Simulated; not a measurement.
# CH5NSSi: molecular dynamics, part 2 of 2

Aim: follow the molecule's vibrations and see whether its bonds hold. The start is relaxed first. Runs: 266 steps of 0.5 fs at constant energy, with velocities drawn for 1500 K; 266 steps of 1 fs under a Langevin thermostat at 1500 K; 266 steps of 0.25 fs under a Langevin thermostat at 700 K. SMILES of the start: N=C([SiH3])S.

UKS PBE0/STO-3G.

## Step 10: What the atoms did

One step in 14; energies are changes from step 0:

```tsv
time (fs)	T (K)	potential energy change (meV/atom)
0.0	1333	0.0
14.0	1004	49.5
28.0	1296	15.6
42.0	1055	52.8
56.0	1584	2.3
70.0	1506	6.4
84.0	1596	-5.5
98.0	1533	9.6
112.0	1339	37.1
126.0	1701	-32.6
140.0	1010	54.4
154.0	1315	22.1
168.0	855	82.9
182.0	1252	27.2
196.0	1130	58.1
210.0	1206	47.4
224.0	950	82.9
238.0	1253	50.7
252.0	1754	-23.8
266.0	1401	13.7
```

time (fs), T (K) and a bar:
```
      0.0       1333 ################
     12.0       1460 ####################
     23.0       1343 ################
     35.0       1470 ####################
     46.0       1129 #########
     58.0       1654 ##########################
     69.0       1757 ##############################
     81.0       1689 ############################
     93.0       1552 #######################
    104.0       1480 #####################
    116.0       1331 ################
    127.0       1764 ##############################
    139.0       1120 #########
    150.0       1320 ###############
    162.0       1292 ##############
    173.0       1495 #####################
    185.0       1243 #############
    197.0        853 
    208.0       1183 ###########
    220.0       1411 ##################
    231.0       1217 ############
    243.0       1130 #########
    254.0       1215 ############
    266.0       1401 ##################
```

## Step 11: Frames from the trajectory

Positions (Å) and forces (eV/Å):

```xyz
9
time_fs=33.0 T=1110 dE=0.3800
N    -0.203    1.135   -1.527    0.853    2.943   -5.150
C    -0.361    0.328   -0.587   -2.781   -2.255    2.011
Si    0.934   -0.165    0.617    0.708    0.860    1.712
S    -1.966   -0.349   -0.082    1.938   -3.034    0.897
H    -1.029    1.275   -2.276    0.950   -0.352    2.280
H     0.901    0.892    1.641    0.890   -0.185   -0.697
H     2.138   -0.751    0.120    0.735    0.726   -0.411
H     0.480   -1.238    1.397   -0.705   -1.011    0.414
H    -1.201   -1.502    0.479   -2.588    2.308   -1.057
9
time_fs=66.0 T=1210 dE=0.4803
N    -0.412    1.350   -1.273    2.940   -2.987    3.168
C    -0.461    0.235   -0.480    0.295    3.397   -1.301
Si    1.092    0.011    0.681   -2.125   -2.085   -0.635
S    -2.031   -0.707   -0.320    4.385   -3.519    0.297
H    -1.181    1.234   -1.915   -3.101    0.312   -1.785
H     0.537    0.454    1.916    0.499    0.556    0.688
H     2.398    0.456    0.261   -0.213    0.510   -0.065
H     1.163   -1.451    0.825    0.203    0.606   -0.034
H    -1.155   -2.000   -0.135   -2.882    3.211   -0.333
9
time_fs=100.0 T=1136 dE=0.5775
N    -0.630    1.389   -0.798   -1.724    1.353   -3.811
C    -0.580    0.204   -0.264    1.007    0.240    0.211
Si    1.094    0.116    0.646    0.094    1.258   -0.440
S    -1.803   -1.005   -0.578    0.765   -2.935    4.449
H    -1.452    1.396   -1.646    1.683    0.065    2.835
H     0.906   -0.113    2.056    0.149   -0.685    0.089
H     1.454    1.580    0.607    0.241   -1.668   -0.173
H     2.046   -0.828   -0.064   -0.985    1.019    0.931
H    -1.481   -1.655    0.833   -1.231    1.351   -4.090
9
time_fs=133.0 T=1105 dE=0.4358
N    -1.052    1.526   -0.489    2.696    2.166    1.246
C    -0.672    0.356   -0.186    1.278   -3.704    0.531
Si    1.106    0.080    0.596   -2.922    1.284    2.912
S    -1.469   -1.262   -0.683    0.877   -0.428    3.651
H    -1.780    1.610   -1.173   -2.954   -0.247   -1.716
H     1.090   -1.012    1.574    0.085   -0.237   -1.037
H     1.258    1.171    1.608    0.558   -0.326   -1.482
H     1.925   -0.074   -0.537    1.061   -0.011   -0.491
H    -1.178   -1.887    0.691   -0.678    1.504   -3.616
9
time_fs=166.0 T=1252 dE=0.2699
N    -1.336    1.297   -0.200   -0.104   -3.612   -1.902
C    -0.593    0.151   -0.176   -0.486    2.879    1.161
Si    1.047    0.091    0.646   -0.155   -2.342   -0.586
S    -1.213   -1.354   -0.716    0.299   -3.053   -1.249
H    -2.171    0.867   -0.830    0.523    1.697    1.245
H     1.331   -1.310    0.896    0.226   -0.016   -0.804
H     0.912    0.361    1.982    0.228    1.974    2.044
H     1.933    0.588   -0.325    1.185    0.859   -0.013
H    -0.035   -2.191   -0.694   -1.715    1.615    0.105
9
time_fs=200.0 T=1317 dE=0.2819
N    -1.325    0.956    0.174    2.429    0.275    0.815
C    -0.526   -0.067   -0.017   -1.690   -0.739   -0.668
Si    1.155    0.251    0.844    0.963   -0.853   -2.508
S    -1.160   -1.664   -0.896    1.960    1.718   -0.040
H    -2.244    0.947   -0.300   -1.430   -0.921   -0.792
H     2.029   -0.912    0.571   -0.370    0.751   -0.166
H     0.943    0.029    2.266    0.063    1.202   -0.031
H     1.752    1.452    0.005   -0.921   -1.646    2.239
H    -0.079   -1.799   -1.793   -1.004    0.213    1.151
9
time_fs=233.0 T=1818 dE=-0.1761
N    -1.395    0.586    0.497   -2.908   -1.339   -1.046
C    -0.478   -0.233    0.038    0.536   -0.510   -0.518
Si    1.082    0.326    0.861   -0.940   -0.552    1.645
S    -0.915   -1.625   -0.986   -1.851    0.624   -0.057
H    -2.365    0.120    0.129    1.460    1.380    0.768
H     2.336   -0.071    0.341    0.688   -0.320   -0.431
H     0.832   -0.364    2.191    0.829    1.221   -1.111
H     0.898    1.764    0.768    0.503   -0.211    0.541
H     0.201   -2.307   -1.128    1.683   -0.292    0.209
9
time_fs=266.0 T=1401 dE=0.1232
N    -1.731    0.330    0.801    1.988   -3.098   -1.885
C    -0.601   -0.256    0.291   -0.590    0.480    0.620
Si    1.155    0.366    0.945   -2.551   -0.706   -1.795
S    -0.541   -1.551   -1.094   -4.750    4.503   -0.915
H    -2.564   -0.300    0.403    0.930    1.191    0.205
H     1.992    0.463   -0.226    0.339   -0.190    0.215
H     1.547   -0.579    1.929    0.550   -0.298    0.428
H     0.876    1.651    1.432    0.155    1.021    0.716
H     0.310   -2.325   -0.646    3.928   -2.905    2.410
```

On run 2: Against a set 1500 K the second half averages 1285 K with a spread of 218 K; 33 meV/atom has gone into potential energy, and a thermostat that acts over some 1000 fs has not made it up in 266 fs. The bonds all hold.

## Step 12: Run 3

266 steps of 0.25 fs under a Langevin thermostat at 700 K, starting from the last frame of an earlier run, with new velocities. H is given a mass of 3.016 u.

The input, input.yaml:

```yaml
crystal:
  periodic: [false, false, false]
  atoms:
    - { symbol: "N", position_ang: [-1.730673, 0.329815, 0.801082] }
    - { symbol: C, position_ang: [-0.601261, -0.256286, 0.290843] }
    - { symbol: Si, position_ang: [1.15467, 0.365964, 0.94501] }
    - { symbol: S, position_ang: [-0.540909, -1.551172, -1.094149] }
    - { symbol: H, position_ang: [-2.563772, -0.300028, 0.403079] }
    - { symbol: H, position_ang: [1.991473, 0.462955, -0.225597] }
    - { symbol: H, position_ang: [1.547396, -0.578684, 1.929057] }
    - { symbol: H, position_ang: [0.876291, 1.651393, 1.431859] }
    - { symbol: H, position_ang: [0.309934, -2.325159, -0.646316] }
magnetization:
  spin_polarized: true
basis:
  gaussian: { orbitals: STO-3G }
hamiltonian:
  xc: pbe0
md:
  timestep: 0.25
  n_steps: 266
  ensemble: nvt_langevin
  temperature: 700.0
  initial_velocities: maxwell_boltzmann
  seed: 216935
  friction: 0.001
  masses: [{ species: H, mass: 3.016 }]
```

Started as:

```
dft run input.yaml --threads 1 --pin off --max-ram 2048MiB --backend cpu --events-out ev --progress --plain --runs-dir out
```

What it wrote, shortened:

```text
Warning: RAYON_NUM_THREADS=1 ignored (pool sized by the plan → 1); use --threads N
[...]
Functional definition: PBE0
[...]
446 factors; integrals over basis functions are off by at most 1.5e-5 eV
[...]
mean field -21066.14249118 eV, -774.1664574065 hartree, gradient 2.0e-5 eV, S^2 0.000000; 1 other end points of the search recorded, 0 dependent functions left out
[...]
reference -21066.14250658 eV, -774.1664579726 hartree; 24, 24 occupied and 9, 9 virtual orbitals, 446 factors
md step     0: t =     0.00 fs  T =   622.2 K  F+E_penalty+E_count = -21066.14249118 eV  E_kin = 0.723856 eV  (35 SCF iters)
[...]
md step    32: t =     8.00 fs  T =   622.8 K  F+E_penalty+E_count = -21066.12189059 eV  E_kin = 0.724547 eV  (24 SCF iters)
[...]
md step    64: t =    16.00 fs  T =   942.0 K  F+E_penalty+E_count = -21066.44985387 eV  E_kin = 1.095874 eV  (24 SCF iters)
[...]
md step    96: t =    24.00 fs  T =  1043.6 K  F+E_penalty+E_count = -21066.55297986 eV  E_kin = 1.214047 eV  (30 SCF iters)
[...]
md step   128: t =    32.00 fs  T =   765.8 K  F+E_penalty+E_count = -21066.30466784 eV  E_kin = 0.890877 eV  (24 SCF iters)
md step   129: t =    32.25 fs  T =   795.2 K  F+E_penalty+E_count = -21066.33193777 eV  E_kin = 0.925048 eV  (24 SCF iters)
md step   130: t =    32.50 fs  T =   819.6 K  F+E_penalty+E_count = -21066.35898199 eV  E_kin = 0.953482 eV  (24 SCF iters)
```

## Step 13: The log goes on: dynamics from the last frame of an earlier run

Output, continued, shortened:

```text
md step   131: t =    32.75 fs  T =   838.1 K  F+E_penalty+E_count = -21066.38557144 eV  E_kin = 0.974960 eV  (24 SCF iters)
[...]
md step   165: t =    41.25 fs  T =  1032.8 K  F+E_penalty+E_count = -21066.60723632 eV  E_kin = 1.201453 eV  (24 SCF iters)
[...]
md step   199: t =    49.75 fs  T =   748.1 K  F+E_penalty+E_count = -21066.32513364 eV  E_kin = 0.870330 eV  (24 SCF iters)
[...]
md step   233: t =    58.25 fs  T =   604.5 K  F+E_penalty+E_count = -21066.09685368 eV  E_kin = 0.703203 eV  (38 SCF iters)
[...]
md step   265: t =    66.25 fs  T =   666.8 K  F+E_penalty+E_count = -21066.19496027 eV  E_kin = 0.775736 eV  (24 SCF iters)
[...]
md step   266: t =    66.50 fs  T =   642.5 K  F+E_penalty+E_count = -21066.16788274 eV  E_kin = 0.747450 eV  (26 SCF iters)
Total energy: -21066.16789786 eV, -774.1673910848 hartree
Atom 0 at    -1.574512     0.339395     0.743630 Å, force    -5.165808     1.587430     2.911128 eV/Å
Atom 1 at    -0.609138    -0.299535     0.276142 Å, force     3.864422    -1.890523    -2.194792 eV/Å
Atom 2 at     1.105964     0.367439     0.777202 Å, force    -2.182241     1.765170     0.649914 eV/Å
Atom 3 at    -0.602011    -1.621530    -0.939497 Å, force     2.808244     0.285207    -1.122370 eV/Å
Atom 4 at    -2.606591    -0.077348     0.630271 Å, force     2.046273     0.470310    -0.716706 eV/Å
Atom 5 at     2.156229    -0.388741     0.341029 Å, force     1.731276    -1.091629    -1.529012 eV/Å
Atom 6 at     1.321060     0.306753     2.166275 Å, force    -0.323915    -0.009009     1.160153 eV/Å
Atom 7 at     1.078768     1.775792     0.431488 Å, force     0.465145    -0.248041    -0.265753 eV/Å
Atom 8 at     0.793293    -1.311928    -1.409964 Å, force    -3.243397    -0.868913     1.107437 eV/Å
Dipole moment:     0.184201    -0.181492    -0.199623 e Å
```

Run time: 5.8 min. Hardware: 1 thread of Intel Xeon 6975P-C (Granite Rapids), shared host; peak memory 0.14 GiB.

## Step 14: The trajectory

The trajectory, every 20 steps (energies from step 0):

```tsv
time (fs)	T (K)	potential energy change (meV/atom)
0.0	622	0.0
5.0	841	-28.4
10.0	529	15.2
15.0	907	-32.8
20.0	783	-16.4
25.0	922	-31.3
30.0	616	2.4
35.0	964	-42.5
40.0	874	-34.5
45.0	904	-38.0
50.0	774	-23.0
55.0	818	-24.1
60.0	837	-27.3
65.0	825	-26.9
66.5	643	-2.8
```

time (fs), T (K) and a bar:
```
      0.0        622 ####
      3.0        777 #############
      5.8        810 ##############
      8.8        562 
     11.5        592 ##
     14.5        880 ###################
     17.2        860 #################
     20.2        810 ##############
     23.2       1076 ##############################
     26.0        792 #############
     29.0        586 #
     31.8        752 ###########
     34.8        949 #######################
     37.5        834 ################
     40.5        940 ######################
     43.2       1067 #############################
     46.2        750 ###########
     49.2        722 #########
     52.0        931 ######################
     55.0        818 ###############
     57.8        576 #
     60.8        978 ########################
     63.5       1030 ###########################
     66.5        643 #####
```

## Step 15: Positions and forces

Extended XYZ, with forces in eV/Å:

```xyz
9
time_fs=8.2 T=608 dE=0.0452
N    -1.728    0.298    0.746   -0.037    1.143    1.895
C    -0.630   -0.231    0.375    3.575   -1.903   -2.862
Si    1.151    0.396    0.926   -1.621    0.179    0.400
S    -0.584   -1.551   -1.101    2.252   -0.304    3.440
H    -2.478   -0.332    0.433   -1.859   -0.585   -1.051
H     2.035    0.177   -0.191    0.041    0.481   -0.100
H     1.614   -0.516    1.947   -0.098    0.070    0.102
H     1.060    1.776    1.502    0.257   -1.093   -0.729
H     0.559   -2.372   -0.577   -2.511    2.011   -1.094
9
time_fs=16.5 T=907 dE=-0.2863
N    -1.712    0.260    0.745    0.706   -1.768   -0.629
C    -0.541   -0.271    0.330   -3.245    0.116   -1.267
Si    1.114    0.426    0.906    2.186   -2.099    0.231
S    -0.597   -1.542   -1.056   -0.871    1.808    1.310
H    -2.575   -0.344    0.313    1.991    1.191    0.473
H     2.094    0.007   -0.156   -0.954    1.094    0.653
H     1.645   -0.436    1.990   -0.768    0.421   -0.421
H     1.280    1.758    1.460   -0.461    0.054   -0.636
H     0.491   -2.146   -0.639    1.415   -0.817    0.286
9
time_fs=25.0 T=922 dE=-0.2816
N    -1.657    0.173    0.739    0.066    2.369    1.693
C    -0.575   -0.304    0.232    1.859    1.688    1.565
Si    1.108    0.408    0.886   -1.299   -0.069    0.446
S    -0.623   -1.508   -0.984    2.222   -2.436   -1.272
H    -2.451   -0.224    0.228   -1.903   -1.122   -0.794
H     2.017    0.016   -0.061    1.495   -0.397   -1.733
H     1.519   -0.303    2.017    0.041   -0.904    1.188
H     1.421    1.767    1.265   -0.821    0.270   -0.413
H     0.671   -2.021   -0.681   -1.660    0.602   -0.680
9
time_fs=33.2 T=867 dE=-0.2927
N    -1.641    0.160    0.777   -2.209    1.313   -1.063
C    -0.543   -0.261    0.212    0.268    1.128    1.859
Si    1.096    0.384    0.871    2.442   -0.433   -0.397
S    -0.630   -1.509   -0.941    2.295   -2.440   -1.985
H    -2.476   -0.196    0.113    1.119    0.023    1.626
H     2.124   -0.004   -0.191   -1.156    0.076    1.459
H     1.381   -0.271    2.184   -0.124    0.494   -1.098
H     1.377    1.827    0.981   -0.893   -0.610    0.099
H     0.727   -1.912   -0.787   -1.742    0.448   -0.499
9
time_fs=41.5 T=1057 dE=-0.4881
N    -1.686    0.219    0.791    3.392    1.124   -0.102
C    -0.502   -0.175    0.269   -4.407   -1.968   -0.634
Si    1.125    0.354    0.855    0.257    1.568    0.290
S    -0.609   -1.551   -0.937   -1.664    1.107    0.392
H    -2.429   -0.226    0.207   -0.919   -0.884   -0.460
H     2.079   -0.047   -0.110    0.701   -0.741   -0.132
H     1.232   -0.151    2.191    0.586   -0.022    0.290
H     1.156    1.790    0.730    0.027    0.145    0.541
H     0.670   -1.781   -1.002    2.027   -0.330   -0.187
9
time_fs=50.0 T=774 dE=-0.2071
N    -1.658    0.324    0.791   -3.041   -0.870   -0.053
C    -0.598   -0.184    0.286    4.025   -2.521   -1.789
Si    1.154    0.352    0.843   -2.065    0.792   -0.848
S    -0.603   -1.576   -0.937    2.307    0.259   -0.074
H    -2.448   -0.329    0.351    0.384    1.525    0.771
H     2.148   -0.234   -0.035    0.030    0.070    0.394
H     1.189   -0.015    2.228    0.583    0.074    0.255
H     0.946    1.762    0.574    0.928    0.095    0.456
H     0.855   -1.712   -1.227   -3.152    0.575    0.888
9
time_fs=58.2 T=604 dE=0.0456
N    -1.684    0.395    0.784    4.865   -2.824   -1.177
C    -0.570   -0.295    0.240   -2.244    3.200    2.291
Si    1.136    0.367    0.815   -0.335   -1.048   -0.135
S    -0.573   -1.592   -0.939   -5.550   -1.267    0.782
H    -2.510   -0.226    0.559   -0.882   -0.221   -0.808
H     2.242   -0.417    0.089   -1.353    1.370    0.827
H     1.258    0.126    2.275    0.039    0.285   -0.994
H     0.919    1.765    0.495    0.953    0.023    0.129
H     0.619   -1.548   -1.309    4.505    0.481   -0.914
9
time_fs=66.5 T=643 dE=-0.0254
N    -1.575    0.339    0.744   -5.166    1.587    2.911
C    -0.609   -0.299    0.276    3.864   -1.891   -2.195
Si    1.106    0.367    0.777   -2.182    1.765    0.650
S    -0.602   -1.621   -0.940    2.808    0.285   -1.122
H    -2.607   -0.077    0.630    2.046    0.470   -0.717
H     2.156   -0.389    0.341    1.731   -1.092   -1.529
H     1.321    0.307    2.166   -0.324   -0.009    1.160
H     1.079    1.776    0.431    0.465   -0.248   -0.266
H     0.793   -1.312   -1.410   -3.243   -0.869    1.107
```

On run 3: The bonds all hold.

## Step 16: Summary of results

The summary covers parts 1 to 2.

| quantity | value |
| --- | --- |
| relaxation of the start | 7 moves, 0.597 eV lower |
| run 1: length | 266 steps of 0.5 fs |
| run 1: temperature, first and last step | 1500 and 525 K |
| run 1: temperature, second half | mean 737 K, from 420 to 997 K |
| run 1: potential energy, second half | +77 meV/atom from this run's first step |
| run 1: largest change of the total energy | 0.10 meV/atom |
| run 1: bonds formed or broken | 0 |
| run 2: length | 266 steps of 1 fs |
| run 2: temperature, first and last step | 1333 and 1401 K |
| run 2: temperature, second half | mean 1285 K, from 739 to 1818 K |
| run 2: potential energy, second half | +33 meV/atom from this run's first step |
| run 2: bonds formed or broken | 0 |
| run 3: length | 266 steps of 0.25 fs |
| run 3: temperature, first and last step | 622 and 643 K |
| run 3: temperature, second half | mean 862 K, from 575 to 1107 K |
| run 3: potential energy, second half | -31 meV/atom from this run's first step |
| run 3: bonds formed or broken | 0 |

What this shows: Mean temperatures of the second halves: 737 K, 1285 K, 862 K. No bond formed or broke in any run. Averages from a run of 66 fs with 9 atoms are rough. In so small a basis the energies are only a sketch.
